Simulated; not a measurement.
**BFH₄SSi: two torsions**

A grid of calculations on BFH₄SSi, SMILES FB[SiH2]S, to see where the energy is lowest and how it rises around there.

Program: an electronic-structure code. Level of theory: RKS PBE0-D4/def2-SVP. These are calculated values, not measurements.

## (1) The starting structure

8 atoms, charge 0, spin multiplicity 1.

Atoms are counted from 1 here; the program's logs count them from 0.

Bond lengths: F1–B2 1.335 Å, B2–Si3 2.025 Å, B2–H5 1.223 Å, Si3–S4 2.191 Å, Si3–H6 1.507 Å, Si3–H7 1.503 Å, S4–H8 1.364 Å. Angles: F1–B2–Si3 120.2°, F1–B2–H5 117.0°, Si3–B2–H5 122.3°, B2–Si3–S4 97.5°, B2–Si3–H6 118.2°, B2–Si3–H7 114.1°, S4–Si3–H6 111.9°, S4–Si3–H7 103.8°, H6–Si3–H7 109.7°, Si3–S4–H8 93.9°.

Coordinates:

```csv
atom,x (Å),y (Å),z (Å)
F1,-1.72212,-1.27626,0.53486
B2,-0.77973,-0.44960,0.99468
Si3,0.15111,0.83602,-0.26274
S4,1.73296,-0.51997,-0.94027
H5,-0.41501,-0.61164,2.15081
H6,-0.63757,1.40170,-1.41551
H7,0.89740,1.94150,0.42996
H8,0.86516,-1.37884,-1.54757
```

This geometry comes from a loose relaxation at PBE in a small basis, which is not shown.

## (2) Geometry optimisation

Contents of input.yaml:

```yaml
crystal:
  periodic: [false, false, false]
  atoms:
    - { symbol: F, position_ang: [-1.72212, -1.276265, 0.534858] }
    - { symbol: B, position_ang: [-0.779727, -0.449599, 0.994681] }
    - { symbol: Si, position_ang: [0.151107, 0.836022, -0.262743] }
    - { symbol: S, position_ang: [1.732959, -0.519973, -0.940275] }
    - { symbol: H, position_ang: [-0.415007, -0.611641, 2.150805] }
    - { symbol: H, position_ang: [-0.637565, 1.401701, -1.41551] }
    - { symbol: H, position_ang: [0.897397, 1.941499, 0.429956] }
    - { symbol: H, position_ang: [0.865155, -1.378844, -1.547573] }
basis:
  gaussian: { orbitals: def2-SVP }
hamiltonian:
  xc: pbe0
  dispersion: d4
output:
  forces: true
relax:
  f_tol: 0.003
  max_steps: 120
```

Command:

```sh
> dft run input.yaml --threads 1 --pin off --max-ram 2560MiB --backend cpu --events-out ev --progress --plain --runs-dir out
```

Output:

```text
Warning: RAYON_NUM_THREADS=1 ignored (pool sized by the plan → 1); use --threads N
The last accepted step is kept in <dir> (removed where the run ends without a failure and the disk answers)
Engine: dft, aarch64-unknown-linux-gnu
Functional definition: PBE0
  parameter a = 0.25
  parameter kappa = 0.804
  parameter beta = 0.06672455060314922
  exchange = (1 - a)*pbe_x(kappa = kappa, mu = beta*pi^2/3) + a*exact_x
  correlation = pbe_c(beta = beta)
872 factors; integrals over basis functions are off by at most 3.2e-4 eV
mean field evaluation 1: about -22152.5576 eV, gradient 2.2e1 eV
mean field evaluation 2: about -22152.1580 eV, gradient 2.9e1 eV
mean field evaluation 4: about -22153.4551 eV, gradient 7.2e-1 eV
mean field evaluation 8: about -22153.4801 eV, gradient 3.0e-2 eV
mean field -22153.48013660 eV, -814.1253788519 hartree, gradient 3.2e-5 eV, S^2 0.000000; 0 other end points of the search recorded, 0 dependent functions left out
the calculation of the forces begins
reference -22153.48016099 eV, -814.1253797482 hartree; 24, 24 occupied and 60, 60 virtual orbitals, 872 factors
relax step   1: F+E_penalty+E_count = -22153.62175047 eV  Δ(F+E_penalty+E_count) = +0.000e0 eV  max|allowed force component| = 3.710e-1 eV/Å  Δτ_max = 0.0000 Å  (25 SCF iters, accepted)
these checks for a lower state are left out or cut short: starts, cluster_reference, orbital_swaps, neighbouring_geometries, increment
872 factors; integrals over basis functions are off by at most 3.1e-4 eV
mean field evaluation 16: about -22153.4671 eV, gradient 4.0e-3 eV
mean field -22153.49076342 eV, -814.1257693802 hartree, gradient 2.7e-5 eV, S^2 0.000000; 0 other end points of the search recorded, 0 dependent functions left out
the calculation of the forces begins
reference -22153.49078782 eV, -814.1257702769 hartree; 24, 24 occupied and 60, 60 virtual orbitals, 872 factors
relax step   2: F+E_penalty+E_count = -22153.63236148 eV  Δ(F+E_penalty+E_count) = -1.061e-2 eV  max|allowed force component| = 1.585e-1 eV/Å  Δτ_max = 0.0231 Å  (29 SCF iters, accepted)
these checks for a lower state are left out or cut short: starts, cluster_reference, orbital_swaps, neighbouring_geometries, increment
872 factors; integrals over basis functions are off by at most 3.2e-4 eV
mean field -22153.49116787 eV, -814.1257842438 hartree, gradient 2.7e-5 eV, S^2 0.000000; 0 other end points of the search recorded, 0 dependent functions left out
the calculation of the forces begins
reference -22153.49119218 eV, -814.1257851371 hartree; 24, 24 occupied and 60, 60 virtual orbitals, 872 factors
relax step   3: F+E_penalty+E_count = -22153.63239577 eV  Δ(F+E_penalty+E_count) = -3.428e-5 eV  max|allowed force component| = 1.748e-1 eV/Å  Δτ_max = 0.0436 Å  (29 SCF iters, accepted)
these checks for a lower state are left out or cut short: starts, cluster_reference, orbital_swaps, neighbouring_geometries, increment
872 factors; integrals over basis functions are off by at most 3.1e-4 eV
mean field evaluation 32: about -22153.4937 eV, gradient 4.9e-5 eV
mean field -22153.49368805 eV, -814.1258768585 hartree, gradient 2.7e-5 eV, S^2 0.000000; 0 other end points of the search recorded, 0 dependent functions left out
the calculation of the forces begins
reference -22153.49371242 eV, -814.1258777540 hartree; 24, 24 occupied and 60, 60 virtual orbitals, 872 factors
relax step   4: F+E_penalty+E_count = -22153.63491505 eV  Δ(F+E_penalty+E_count) = -2.519e-3 eV  max|allowed force component| = 5.287e-2 eV/Å  Δτ_max = 0.0217 Å  (29 SCF iters, accepted)
these checks for a lower state are left out or cut short: starts, cluster_reference, orbital_swaps, neighbouring_geometries, increment
872 factors; integrals over basis functions are off by at most 3.1e-4 eV
mean field -22153.49429584 eV, -814.1258991944 hartree, gradient 8.0e-6 eV, S^2 0.000000; 0 other end points of the search recorded, 0 dependent functions left out
the calculation of the forces begins
reference -22153.49432023 eV, -814.1259000906 hartree; 24, 24 occupied and 60, 60 virtual orbitals, 872 factors
relax step   5: F+E_penalty+E_count = -22153.63533975 eV  Δ(F+E_penalty+E_count) = -4.247e-4 eV  max|allowed force component| = 4.047e-2 eV/Å  Δτ_max = 0.0099 Å  (24 SCF iters, accepted)
these checks for a lower state are left out or cut short: starts, cluster_reference, orbital_swaps, neighbouring_geometries, increment
872 factors; integrals over basis functions are off by at most 3.2e-4 eV
mean field -22153.49494624 eV, -814.1259230960 hartree, gradient 2.7e-5 eV, S^2 0.000000; 0 other end points of the search recorded, 0 dependent functions left out
the calculation of the forces begins
reference -22153.49497065 eV, -814.1259239933 hartree; 24, 24 occupied and 60, 60 virtual orbitals, 872 factors
relax step   6: F+E_penalty+E_count = -22153.63572291 eV  Δ(F+E_penalty+E_count) = -3.832e-4 eV  max|allowed force component| = 3.810e-2 eV/Å  Δτ_max = 0.0157 Å  (31 SCF iters, accepted)
these checks for a lower state are left out or cut short: starts, cluster_reference, orbital_swaps, neighbouring_geometries, increment
872 factors; integrals over basis functions are off by at most 3.2e-4 eV
mean field -22153.49541513 eV, -814.1259403275 hartree, gradient 7.4e-6 eV, S^2 0.000000; 0 other end points of the search recorded, 0 dependent functions left out
the calculation of the forces begins
reference -22153.49543956 eV, -814.1259412253 hartree; 24, 24 occupied and 60, 60 virtual orbitals, 872 factors
relax step   7: F+E_penalty+E_count = -22153.63595427 eV  Δ(F+E_penalty+E_count) = -2.314e-4 eV  max|allowed force component| = 4.559e-2 eV/Å  Δτ_max = 0.0129 Å  (24 SCF iters, accepted)
these checks for a lower state are left out or cut short: starts, cluster_reference, orbital_swaps, neighbouring_geometries, increment
872 factors; integrals over basis functions are off by at most 3.2e-4 eV
mean field -22153.49569647 eV, -814.1259506666 hartree, gradient 1.8e-5 eV, S^2 0.000000; 0 other end points of the search recorded, 0 dependent functions left out
the calculation of the forces begins
reference -22153.49572090 eV, -814.1259515643 hartree; 24, 24 occupied and 60, 60 virtual orbitals, 872 factors
relax step   8: F+E_penalty+E_count = -22153.63607751 eV  Δ(F+E_penalty+E_count) = -1.232e-4 eV  max|allowed force component| = 2.953e-2 eV/Å  Δτ_max = 0.0112 Å  (24 SCF iters, accepted)
these checks for a lower state are left out or cut short: starts, cluster_reference, orbital_swaps, neighbouring_geometries, increment
872 factors; integrals over basis functions are off by at most 3.2e-4 eV
mean field evaluation 64: about -22153.4957 eV, gradient 5.0e-4 eV
mean field -22153.49569583 eV, -814.1259506430 hartree, gradient 8.7e-6 eV, S^2 0.000000; 0 other end points of the search recorded, 0 dependent functions left out
the calculation of the forces begins
reference -22153.49572026 eV, -814.1259515409 hartree; 24, 24 occupied and 60, 60 virtual orbitals, 872 factors
relax step   9: F+E_penalty+E_count = -22153.63610208 eV  Δ(F+E_penalty+E_count) = -2.457e-5 eV  max|allowed force component| = 2.556e-2 eV/Å  Δτ_max = 0.0052 Å  (24 SCF iters, accepted)
these checks for a lower state are left out or cut short: starts, cluster_reference, orbital_swaps, neighbouring_geometries, increment
872 factors; integrals over basis functions are off by at most 3.2e-4 eV
mean field -22153.49568926 eV, -814.1259504016 hartree, gradient 2.7e-5 eV, S^2 0.000000; 0 other end points of the search recorded, 0 dependent functions left out
the calculation of the forces begins
reference -22153.49571372 eV, -814.1259513003 hartree; 24, 24 occupied and 60, 60 virtual orbitals, 872 factors
relax step  10: F+E_penalty+E_count = -22153.63615611 eV  Δ(F+E_penalty+E_count) = -5.403e-5 eV  max|allowed force component| = 2.419e-2 eV/Å  Δτ_max = 0.0244 Å  (29 SCF iters, accepted)
these checks for a lower state are left out or cut short: starts, cluster_reference, orbital_swaps, neighbouring_geometries, increment
872 factors; integrals over basis functions are off by at most 3.3e-4 eV
mean field -22153.49522892 eV, -814.1259334843 hartree, gradient 2.7e-5 eV, S^2 0.000000; 0 other end points of the search recorded, 0 dependent functions left out
the calculation of the forces begins
reference -22153.49525336 eV, -814.1259343826 hartree; 24, 24 occupied and 60, 60 virtual orbitals, 872 factors
relax step  11: F+E_penalty+E_count = -22153.63576169 eV  Δ(F+E_penalty+E_count) = +3.944e-4 eV  max|allowed force component| = 1.110e-1 eV/Å  Δτ_max = 0.0235 Å  (29 SCF iters, rejected (line search))
these checks for a lower state are left out or cut short: starts, cluster_reference, orbital_swaps, neighbouring_geometries, increment
872 factors; integrals over basis functions are off by at most 3.3e-4 eV
mean field -22153.49565144 eV, -814.1259490118 hartree, gradient 1.7e-5 eV, S^2 0.000000; 0 other end points of the search recorded, 0 dependent functions left out
the calculation of the forces begins
reference -22153.49567590 eV, -814.1259499106 hartree; 24, 24 occupied and 60, 60 virtual orbitals, 872 factors
relax step  12: F+E_penalty+E_count = -22153.63615959 eV  Δ(F+E_penalty+E_count) = -3.474e-6 eV  max|allowed force component| = 2.454e-2 eV/Å  Δτ_max = 0.0118 Å  (23 SCF iters, accepted)
these checks for a lower state are left out or cut short: starts, cluster_reference, orbital_swaps, neighbouring_geometries, increment
872 factors; integrals over basis functions are off by at most 3.3e-4 eV
mean field -22153.49563559 eV, -814.1259484291 hartree, gradient 1.1e-5 eV, S^2 0.000000; 0 other end points of the search recorded, 0 dependent functions left out
the calculation of the forces begins
reference -22153.49566003 eV, -814.1259493275 hartree; 24, 24 occupied and 60, 60 virtual orbitals, 872 factors
relax step  13: F+E_penalty+E_count = -22153.63615629 eV  Δ(F+E_penalty+E_count) = +3.294e-6 eV  max|allowed force component| = 1.143e-2 eV/Å  Δτ_max = 0.0051 Å  (24 SCF iters, rejected (line search))
these checks for a lower state are left out or cut short: starts, cluster_reference, orbital_swaps, neighbouring_geometries, increment
872 factors; integrals over basis functions are off by at most 3.3e-4 eV
mean field evaluation 96: about -22153.4957 eV, gradient 1.6e-4 eV
mean field -22153.49570337 eV, -814.1259509200 hartree, gradient 6.7e-6 eV, S^2 0.000000; 0 other end points of the search recorded, 0 dependent functions left out
the calculation of the forces begins
reference -22153.49572783 eV, -814.1259518189 hartree; 24, 24 occupied and 60, 60 virtual orbitals, 872 factors
relax step  14: F+E_penalty+E_count = -22153.63620046 eV  Δ(F+E_penalty+E_count) = -4.087e-5 eV  max|allowed force component| = 2.917e-3 eV/Å  Δτ_max = 0.0026 Å  (24 SCF iters, accepted)
872 factors; integrals over basis functions are off by at most 3.3e-4 eV
mean field -22153.49570337 eV, -814.1259509200 hartree, gradient 6.7e-6 eV, S^2 0.000000; 1 other end points of the search recorded, 0 dependent functions left out
the calculation of the forces begins
reference -22153.49572783 eV, -814.1259518189 hartree; 24, 24 occupied and 60, 60 virtual orbitals, 872 factors
Total energy: -22153.63622491 eV, -814.1311149917 hartree
Atom 0 at    -1.730485    -1.254235     0.551426 Å, force    -0.000287     0.000021    -0.001291 eV/Å
Atom 1 at    -0.792661    -0.443051     1.013668 Å, force     0.002851     0.002773     0.002552 eV/Å
Atom 2 at     0.177295     0.799026    -0.261732 Å, force    -0.000312    -0.002917    -0.000785 eV/Å
Atom 3 at     1.757252    -0.484068    -1.013586 Å, force    -0.001610     0.001777     0.000193 eV/Å
Atom 4 at    -0.482942    -0.571435     2.180347 Å, force    -0.001125    -0.000787    -0.001993 eV/Å
Atom 5 at    -0.650971     1.364520    -1.371903 Å, force     0.000515    -0.001613     0.000216 eV/Å
Atom 6 at     0.902515     1.903592     0.430831 Å, force     0.000446     0.000444     0.000707 eV/Å
Atom 7 at     0.912196    -1.371449    -1.584853 Å, force    -0.000477     0.000301     0.000401 eV/Å
Dipole moment:    -0.194485     0.059156     0.030273 e Å
```

Run time: 41 s. Hardware: 1 thread of Arm Neoverse V2, shared host; peak memory 0.16 GiB.

Relaxation path:

```csv
step,energy from step 1 (eV),largest force component (eV/Å)
1,0.0000,0.3710
2,-0.0106,0.1585
3,-0.0106,0.1748
4,-0.0132,0.0529
5,-0.0136,0.0405
6,-0.0140,0.0381
7,-0.0142,0.0456
8,-0.0143,0.0295
9,-0.0144,0.0256
10,-0.0144,0.0242
11,-0.0140,0.1110
12,-0.0144,0.0245
13,-0.0144,0.0114
14,-0.0145,0.0029
```

Distances of close pairs at the start and the end, largest changes first:

```csv
bond,before (Å),after (Å),change (Å)
Si3–S4,2.191,2.170,-0.021
F1–B2,1.335,1.323,-0.012
S4–H8,1.364,1.352,-0.012
Si3–H7,1.503,1.492,-0.011
Si3–H6,1.507,1.496,-0.011
B2–H5,1.223,1.214,-0.009
B2–Si3,2.025,2.027,+0.002
```

## (3) The grid

First coordinate, dihedral B2–Si3–S4–H8: 18 values from −180 to 160 °, periodic. Second coordinate, dihedral F1–B2–Si3–S4: 18 values from −180 to 160 °, periodic.

Nothing else is relaxed (all other coordinates rigid). Energies count from the relaxed molecule at the same level. Points are written as (first, second).

Below, 3 of the grid's runs; all are launched alike.

## (4) The run at (140°, 80°)

Contents of input.yaml:

```yaml
crystal:
  periodic: [false, false, false]
  atoms:
    - { symbol: F, position_ang: [-1.730485, -1.254235, 0.551426] }
    - { symbol: B, position_ang: [-0.792661, -0.443051, 1.013668] }
    - { symbol: Si, position_ang: [0.177295, 0.799026, -0.261732] }
    - { symbol: S, position_ang: [-1.254632, 2.414319, -0.481495] }
    - { symbol: H, position_ang: [-0.482942, -0.571435, 2.180347] }
    - { symbol: H, position_ang: [1.507451, 1.299219, 0.206007] }
    - { symbol: H, position_ang: [0.311508, 0.240286, -1.638485] }
    - { symbol: H, position_ang: [-0.319363, 3.390416, -0.461043] }
basis:
  gaussian: { orbitals: def2-SVP }
hamiltonian:
  xc: pbe0
  dispersion: d4
output:
  forces: true
```

Command:

```sh
> dft run input.yaml --threads 1 --pin off --max-ram 2560MiB --backend cpu --events-out ev --progress --plain --runs-dir out
```

Output:

```text
Warning: RAYON_NUM_THREADS=1 ignored (pool sized by the plan → 1); use --threads N
Engine: dft, aarch64-unknown-linux-gnu
Functional definition: PBE0
  parameter a = 0.25
  parameter kappa = 0.804
  parameter beta = 0.06672455060314922
  exchange = (1 - a)*pbe_x(kappa = kappa, mu = beta*pi^2/3) + a*exact_x
  correlation = pbe_c(beta = beta)
804 factors; integrals over basis functions are off by at most 1.1e-3 eV
mean field evaluation 1: about -22152.3778 eV, gradient 2.2e1 eV
mean field evaluation 2: about -22151.9420 eV, gradient 3.0e1 eV
mean field evaluation 4: about -22153.2884 eV, gradient 7.1e-1 eV
mean field evaluation 8: about -22153.3698 eV, gradient 7.6e-2 eV
mean field evaluation 16: about -22153.3699 eV, gradient 3.1e-5 eV
mean field -22153.36986145 eV, -814.1213263147 hartree, gradient 3.1e-5 eV, S^2 0.000000; 0 other end points of the search recorded, 0 dependent functions left out
the calculation of the forces begins
reference -22153.36988633 eV, -814.1213272293 hartree; 24, 24 occupied and 60, 60 virtual orbitals, 804 factors
Total energy: -22153.50908017 eV, -814.1264425085 hartree
Atom 0 at    -1.730485    -1.254235     0.551426 Å, force    -0.048185     0.248922     0.067215 eV/Å
Atom 1 at    -0.792661    -0.443051     1.013668 Å, force     0.461257    -0.583260    -0.024258 eV/Å
Atom 2 at     0.177295     0.799026    -0.261732 Å, force    -0.369094     0.099208    -0.399033 eV/Å
Atom 3 at    -1.254632     2.414319    -0.481495 Å, force     0.098313     0.290626     0.210115 eV/Å
Atom 4 at    -0.482942    -0.571435     2.180347 Å, force    -0.201865     0.147478     0.076717 eV/Å
Atom 5 at     1.507451     1.299219     0.206007 Å, force    -0.107733     0.017489     0.075012 eV/Å
Atom 6 at     0.311508     0.240286    -1.638485 Å, force     0.248753    -0.241797     0.018198 eV/Å
Atom 7 at    -0.319363     3.390416    -0.461043 Å, force    -0.081446     0.021335    -0.023965 eV/Å
Dipole moment:     0.344189     0.050217     0.115907 e Å
```

Run time: 2.4 s. Hardware: 1 thread of Arm Neoverse V2, shared host; peak memory 0.14 GiB.

That is 12.3 kJ/mol from the zero.

## (5) Point (−20°, −120°)

Contents of input.yaml:

```yaml
crystal:
  periodic: [false, false, false]
  atoms:
    - { symbol: F, position_ang: [-1.730485, -1.254235, 0.551426] }
    - { symbol: B, position_ang: [-0.792661, -0.443051, 1.013668] }
    - { symbol: Si, position_ang: [0.177295, 0.799026, -0.261732] }
    - { symbol: S, position_ang: [2.23528, 0.151402, -0.031173] }
    - { symbol: H, position_ang: [-0.482942, -0.571435, 2.180347] }
    - { symbol: H, position_ang: [-0.265118, 0.737016, -1.689567] }
    - { symbol: H, position_ang: [0.188141, 2.219234, 0.194937] }
    - { symbol: H, position_ang: [2.02634, -0.447131, 1.162984] }
basis:
  gaussian: { orbitals: def2-SVP }
hamiltonian:
  xc: pbe0
  dispersion: d4
output:
  forces: true
```

Command:

```sh
> dft run input.yaml --threads 1 --pin off --max-ram 2560MiB --backend cpu --events-out ev --progress --plain --runs-dir out
```

Output:

```text
Warning: RAYON_NUM_THREADS=1 ignored (pool sized by the plan → 1); use --threads N
Engine: dft, aarch64-unknown-linux-gnu
Functional definition: PBE0
  parameter a = 0.25
  parameter kappa = 0.804
  parameter beta = 0.06672455060314922
  exchange = (1 - a)*pbe_x(kappa = kappa, mu = beta*pi^2/3) + a*exact_x
  correlation = pbe_c(beta = beta)
804 factors; integrals over basis functions are off by at most 1.2e-3 eV
mean field evaluation 1: about -22152.4433 eV, gradient 2.2e1 eV
mean field evaluation 2: about -22152.0180 eV, gradient 3.0e1 eV
mean field evaluation 4: about -22153.3384 eV, gradient 6.5e-1 eV
mean field evaluation 8: about -22153.4205 eV, gradient 9.6e-2 eV
mean field evaluation 16: about -22153.4206 eV, gradient 2.9e-5 eV
mean field -22153.42055755 eV, -814.1231893621 hartree, gradient 2.9e-5 eV, S^2 0.000000; 0 other end points of the search recorded, 0 dependent functions left out
the calculation of the forces begins
reference -22153.42058134 eV, -814.1231902365 hartree; 24, 24 occupied and 60, 60 virtual orbitals, 804 factors
Total energy: -22153.56071243 eV, -814.1283399592 hartree
Atom 0 at    -1.730485    -1.254235     0.551426 Å, force     0.044336     0.064883     0.150797 eV/Å
Atom 1 at    -0.792661    -0.443051     1.013668 Å, force    -0.196820    -0.230670    -0.298782 eV/Å
Atom 2 at     0.177295     0.799026    -0.261732 Å, force     0.276380     0.241957     0.308119 eV/Å
Atom 3 at     2.235280     0.151402    -0.031173 Å, force     0.075097    -0.252534    -0.198316 eV/Å
Atom 4 at    -0.482942    -0.571435     2.180347 Å, force     0.017956     0.069294     0.021615 eV/Å
Atom 5 at    -0.265118     0.737016    -1.689567 Å, force     0.101424    -0.058590     0.073974 eV/Å
Atom 6 at     0.188141     2.219234     0.194937 Å, force    -0.309976     0.121094    -0.058220 eV/Å
Atom 7 at     2.026340    -0.447131     1.162984 Å, force    -0.008398     0.044566     0.000811 eV/Å
Dipole moment:    -0.193344     0.020406     0.191406 e Å
```

Wall time 2.3 s (1 thread of Arm Neoverse V2, shared host); peak memory 0.14 GiB.

That is 7.3 kJ/mol from the zero.

(Part 1 of 2 ends here.)
